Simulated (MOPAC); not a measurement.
# CH8GeOSi (SMILES O[SiH2][CH2][GeH3]): AM1

What is the adiabatic ionisation energy of CH8GeOSi at AM1? 

The calculation is run with MOPAC 23.2.5.

4 further runs of the same task are left out: 2 that didn't finish, 2 set aside as unsound or not needed.

**1. Starting point**

CH8GeOSi: 12 atoms, total charge 0, spin state singlet. As SMILES, `O[SiH2][CH2][GeH3]`. All atoms were displaced at random from a relaxed shape. The run starts from this shape.

Bond lengths: O1–Si2 1.635 Å, Si2–C3 1.866 Å, C3–Ge4 1.964 Å, O1–H5 0.959 Å, Si2–H6 1.495 Å, Si2–H7 1.485 Å, C3–H8 1.100 Å, C3–H9 1.083 Å, Ge4–H10 1.542 Å, Ge4–H11 1.552 Å, Ge4–H12 1.544 Å. Some angles: O1–Si2–C3 112.9°, Si2–C3–Ge4 113.4°, O1–Si2–H6 110.4°, O1–Si2–H7 105.2°, C3–Si2–H6 109.2°, C3–Si2–H7 109.6°, Si2–O1–H5 118.6°, Si2–C3–H8 109.6°, Si2–C3–H9 109.3°, Ge4–C3–H8 109.2°.

**2. A geometry optimisation at AM1**

File input.mop:

```
AM1 MULLIK GNORM=0.02 BONDS DISP CYCLES=300 AUX(PRECISION=6) THREADS=1
AM1 optimise

O     -0.890045 +1     1.617810 +1    -1.085581 +1
Si    -0.470404 +1     1.312514 +1     0.465010 +1
C      0.684315 +1    -0.144299 +1     0.632509 +1
Ge     0.122987 +1    -1.707191 +1    -0.415895 +1
H     -0.228801 +1     1.983304 +1    -1.676877 +1
H      0.164796 +1     2.517201 +1     1.080806 +1
H     -1.748000 +1     1.018166 +1     1.162670 +1
H      1.698334 +1     0.152030 +1     0.325795 +1
H      0.753436 +1    -0.428147 +1     1.675145 +1
H      0.348827 +1    -1.452795 +1    -1.919778 +1
H      0.969629 +1    -2.937788 +1     0.005229 +1
H     -1.371967 +1    -2.001077 +1    -0.165838 +1
```

Launch:

```sh
$ mopac input.mop
```

input.out:

```text
MOPAC v23.2.5
AM1 CALCULATION RESULTS
[...]
 *  GNORM      - EXIT WHEN GRADIENT NORM DROPS BELOW 0.020
[...]
           Empirical Formula: C H8 O Si Ge  =    12 atoms
      MOLECULAR POINT GROUP   :   C1
[...]
 CYCLE:     1 TIME:   0.008 TIME LEFT:  2.00D  GRAD.:   178.189 HEAT: -47.15555
[...]
 CYCLE:   119 TIME:   0.004 TIME LEFT:  2.00D  GRAD.:     0.017 HEAT: -57.04445
[...]
     SCF FIELD WAS ACHIEVED
[...]
                              SUM =        -57.04445 KCAL/MOL = FINAL HEAT OF FORMATION
          TOTAL ENERGY            =       -724.92002 EV
          ELECTRONIC ENERGY       =      -2239.05528 EV
          CORE-CORE REPULSION     =       1514.13525 EV
          COSMO AREA              =        141.15 SQUARE ANGSTROMS
          COSMO VOLUME            =        138.88 CUBIC ANGSTROMS
          GRADIENT NORM           =          0.01704          =       0.00492 PER ATOM
          IONIZATION POTENTIAL    =         10.629063 EV
          HOMO LUMO ENERGIES (EV) =        -10.629  0.426
          NO. OF FILLED LEVELS    =         13
          MOLECULAR WEIGHT        =        136.7491         POINT GROUP:  C1
[...]
                             CARTESIAN COORDINATES
   1    O       -0.770582009     1.901338428    -1.169812878
   2   Si       -0.525201229     1.278985606     0.474885301
   3    C        0.629205006    -0.091555325     0.540637024
   4   Ge        0.118316707    -1.804570274    -0.360279274
   5    H        0.031717383     2.196770150    -1.581658215
   6    H       -0.011378626     2.351253058     1.321724093
   7    H       -1.855749100     0.903552320     0.934400590
   8    H        1.601417505     0.162089059     0.067168793
   9    H        0.831953578    -0.411223748     1.585472221
  10    H       -0.062066352    -1.536232946    -1.871881566
  11    H        1.280659516    -2.791190030    -0.116123074
  12    H       -1.187126160    -2.332438625     0.276683343
[...]
              NET ATOMIC CHARGES AND DIPOLE CONTRIBUTIONS
  ATOM NO.   TYPE          CHARGE      No. of ELECS.   s-Pop       p-Pop
    1          O          -0.588415        6.5884     1.85943     4.72898
    2         Si           1.146534        2.8535     0.80914     2.04433
    3          C          -0.671930        4.6719     1.30728     3.36465
    4         Ge           0.303454        3.6965     0.90418     2.79237
    5          H           0.211813        0.7882     0.78819
    6          H          -0.250373        1.2504     1.25037
    7          H          -0.206837        1.2068     1.20684
    8          H           0.098402        0.9016     0.90160
    9          H           0.105760        0.8942     0.89424
   10          H          -0.043238        1.0432     1.04324
   11          H          -0.057939        1.0579     1.05794
   12          H          -0.047231        1.0472     1.04723
 DIPOLE           X         Y         Z       TOTAL
 POINT-CHG.     0.422    -0.663     0.720     1.066
 HYBRID         1.317     0.072     0.069     1.321
 SUM            1.740    -0.590     0.789     1.999
[...]
 * JOB ENDED NORMALLY *
[...]
```

Run time: 0.34 s. Hardware: 1 thread of Intel Xeon Platinum 8488C (Sapphire Rapids), shared host.

The path in brief:

```csv
step,energy from the first frame kept (eV),largest force (eV/Å)
0,0.0000,5.3059
5,-0.4034,0.5159
10,-0.4179,0.0824
15,-0.4223,0.0598
20,-0.4246,0.0436
25,-0.4252,0.0152
30,-0.4253,0.0098
35,-0.4255,0.0284
40,-0.4266,0.0330
45,-0.4279,0.0307
50,-0.4285,0.0228
55,-0.4286,0.0046
60,-0.4286,0.0051
65,-0.4287,0.0059
70,-0.4287,0.0117
75,-0.4287,0.0104
80,-0.4288,0.0076
85,-0.4288,0.0045
90,-0.4288,0.0020
95,-0.4288,0.0040
100,-0.4288,0.0019
105,-0.4286,0.0967
110,-0.4288,0.0040
115,-0.4288,0.0012
118,-0.4288,0.0004
```

After the run. Bond lengths: O1–Si2 1.776 Å, Si2–C3 1.793 Å, C3–Ge4 2.002 Å, O1–H5 0.949 Å, Si2–H6 1.460 Å, Si2–H7 1.457 Å, C3–H8 1.111 Å, C3–H9 1.111 Å, Ge4–H10 1.546 Å, Ge4–H11 1.544 Å, Ge4–H12 1.545 Å. Some angles: O1–Si2–C3 113.0°, Si2–C3–Ge4 118.2°, O1–Si2–H6 109.2°, O1–Si2–H7 104.8°, C3–Si2–H6 108.3°, C3–Si2–H7 112.3°, Si2–O1–H5 113.2°, Si2–C3–H8 111.9°, Si2–C3–H9 111.8°, Ge4–C3–H8 103.1°.

**3. The doublet cation: a structure relaxation at AM1**

File ch8geosi.mop:

```
DOUBLET DISP UHF GNORM=0.05 CHARGE=1 CYCLES=300 AM1 AUX(PRECISION=6) THREADS=1
CH8GeOSi

O     -0.770582 +1     1.901338 +1    -1.169813 +1
Si    -0.525201 +1     1.278986 +1     0.474885 +1
C      0.629205 +1    -0.091555 +1     0.540637 +1
Ge     0.118317 +1    -1.804570 +1    -0.360279 +1
H      0.031717 +1     2.196770 +1    -1.581658 +1
H     -0.011379 +1     2.351253 +1     1.321724 +1
H     -1.855749 +1     0.903552 +1     0.934401 +1
H      1.601418 +1     0.162089 +1     0.067169 +1
H      0.831954 +1    -0.411224 +1     1.585472 +1
H     -0.062066 +1    -1.536233 +1    -1.871882 +1
H      1.280660 +1    -2.791190 +1    -0.116123 +1
H     -1.187126 +1    -2.332439 +1     0.276683 +1
```

Launch:

```sh
$ mopac ch8geosi.mop
```

ch8geosi.out:

```text
MOPAC v23.2.5
AM1 CALCULATION RESULTS
[...]
 *  GNORM      - EXIT WHEN GRADIENT NORM DROPS BELOW 0.050
[...]
           Empirical Formula: C H8 O Si Ge  =    12 atoms
      MOLECULAR POINT GROUP   :   C1
[...]
 CYCLE:     1 TIME:   0.008 TIME LEFT:  2.00D  GRAD.:   106.175 HEAT:  178.8338
[...]
 CYCLE:   279 TIME:   0.004 TIME LEFT:  2.00D  GRAD.:     0.044 HEAT:  118.4841
[...]
     SCF FIELD WAS ACHIEVED
[...]
                              SUM =        118.48412 KCAL/MOL = FINAL HEAT OF FORMATION
          TOTAL ENERGY            =       -717.30838 EV
          ELECTRONIC ENERGY       =      -2247.99292 EV
          CORE-CORE REPULSION     =       1530.68453 EV
          COSMO AREA              =        147.39 SQUARE ANGSTROMS
          COSMO VOLUME            =        143.25 CUBIC ANGSTROMS
          GRADIENT NORM           =          0.04436          =       0.01281 PER ATOM
          IONIZATION POTENTIAL    =         14.417252 EV
          ALPHA SOMO LUMO (EV)    =        -14.417 -5.804
          BETA  SOMO LUMO (EV)    =        -16.192 -5.840
          NO. OF ALPHA ELECTRONS  =         13
          NO. OF BETA  ELECTRONS  =         12
          MOLECULAR WEIGHT        =        136.7491         POINT GROUP:  C1
[...]
                             CARTESIAN COORDINATES
   1    O        0.290588577     0.076402435    -0.578449899
   2   Si       -0.409264087     1.213662467     0.726846636
   3    C        0.596668914     1.039338024     2.095308094
   4   Ge       -0.333114796    -1.546830170    -1.419693729
   5    H        1.171457841     0.287742736    -0.894160414
   6    H       -0.352731779     2.497654035     0.058258557
   7    H       -1.737862355     0.642584748     0.817975099
   8    H        1.476799695     0.387651891     2.147902068
   9    H        0.434268681     1.577141682     3.040833783
  10    H       -1.722470430    -1.090382500    -1.896275800
  11    H        0.749794974    -1.719529638    -2.494697656
  12    H       -0.286364543    -2.515760900    -0.226320840
[...]
              NET ATOMIC CHARGES AND DIPOLE CONTRIBUTIONS
  ATOM NO.   TYPE          CHARGE      No. of ELECS.   s-Pop       p-Pop
    1          O          -0.618139        6.6181     1.79644     4.82170
    2         Si           1.331200        2.6688     0.81777     1.85103
    3          C          -0.630655        4.6307     1.35091     3.27974
    4         Ge           0.927971        3.0720     0.96049     2.11154
    5          H           0.297987        0.7020     0.70201
    6          H          -0.177659        1.1777     1.17766
    7          H          -0.182190        1.1822     1.18219
    8          H           0.152199        0.8478     0.84780
    9          H           0.173620        0.8264     0.82638
   10          H          -0.086155        1.0862     1.08616
   11          H          -0.096679        1.0967     1.09668
   12          H          -0.091499        1.0915     1.09150
 DIPOLE           X         Y         Z       TOTAL
 POINT-CHG.    -0.494     1.425     0.118     1.513
 HYBRID         1.408     0.186     0.513     1.510
 SUM            0.915     1.611     0.631     1.957
[...]
                    (S**2)  =    0.764977
[...]
 * JOB ENDED NORMALLY *
[...]
```

It took 0.99 s on 1 thread of Intel Xeon Platinum 8488C (Sapphire Rapids), shared host.

Steps, from the record of the run:

```csv
step,energy from the first frame kept (eV),largest force (eV/Å)
0,0.0000,3.0698
12,-0.5703,0.1409
24,-0.6198,0.0921
36,-0.6268,0.0723
48,-0.6371,0.3034
60,-0.6805,0.2724
72,-0.8049,0.3766
84,-2.0672,2.8911
96,-2.4786,0.5317
108,-2.5665,0.3906
120,-2.5968,0.1041
132,-2.6022,0.0401
144,-2.6072,0.1109
156,-2.6107,0.0654
168,-2.6153,0.0315
180,-2.6157,0.0085
192,-2.6162,0.0102
204,-2.6162,0.0044
216,-2.6162,0.0049
228,-2.6162,0.0034
240,-2.6159,0.0955
252,-2.6167,0.0324
264,-2.6169,0.0014
276,-2.6170,0.0034
278,-2.6170,0.0010
```

After the run. Bond lengths: O1–Si2 1.867 Å, Si2–C3 1.707 Å, O1–Ge4 1.932 Å, O1–H5 0.959 Å, Si2–H6 1.449 Å, Si2–H7 1.449 Å, C3–H8 1.096 Å, C3–H9 1.100 Å, Ge4–H10 1.538 Å, Ge4–H11 1.536 Å, Ge4–H12 1.538 Å. Some angles: O1–Si2–C3 106.1°, Si2–O1–Ge4 134.0°, O1–Si2–H6 101.7°, O1–Si2–H7 98.5°, C3–Si2–H6 115.9°, C3–Si2–H7 116.7°, Si2–O1–H5 116.1°, Ge4–O1–H5 109.8°, Si2–C3–H8 124.9°, Si2–C3–H9 123.5°.

**4. Outcome**

At AM1:

```
                                                               quantity           value
                                    run 1, AM1: total energy at the end    -26.64032 Eh
                                              run 1, AM1: dipole moment          2.00 D
                                                run 1, AM1: HOMO energy       -10.63 eV
                                                run 1, AM1: LUMO energy         0.43 eV
                                              run 1, AM1: HOMO–LUMO gap        11.05 eV
                                          run 1, AM1: heat of formation  -57.0 kcal/mol
                                doublet cation: total energy at the end    -26.36060 Eh
                             doublet cation: HOMO energy (over α and β)       -14.42 eV
                             doublet cation: LUMO energy (over α and β)        -5.84 eV
                                      doublet cation: heat of formation  118.5 kcal/mol
                                                   doublet cation: ⟨S²⟩           0.765
adiabatic ionisation energy (to the doublet cation, no zero-point term)        7.612 eV
```

**Reading.** The adiabatic ionisation energy (to the doublet cation, no zero-point term) is 7.61 eV (176 kcal/mol). The second species lost a bond as it relaxed, so this leads to another structure. The optimisation (run 1, AM1) took 118 steps and changed the energy by -0.429 eV. The optimisation (doublet cation) took 278 steps and changed the energy by -2.617 eV. Bonds broke or formed on the way.
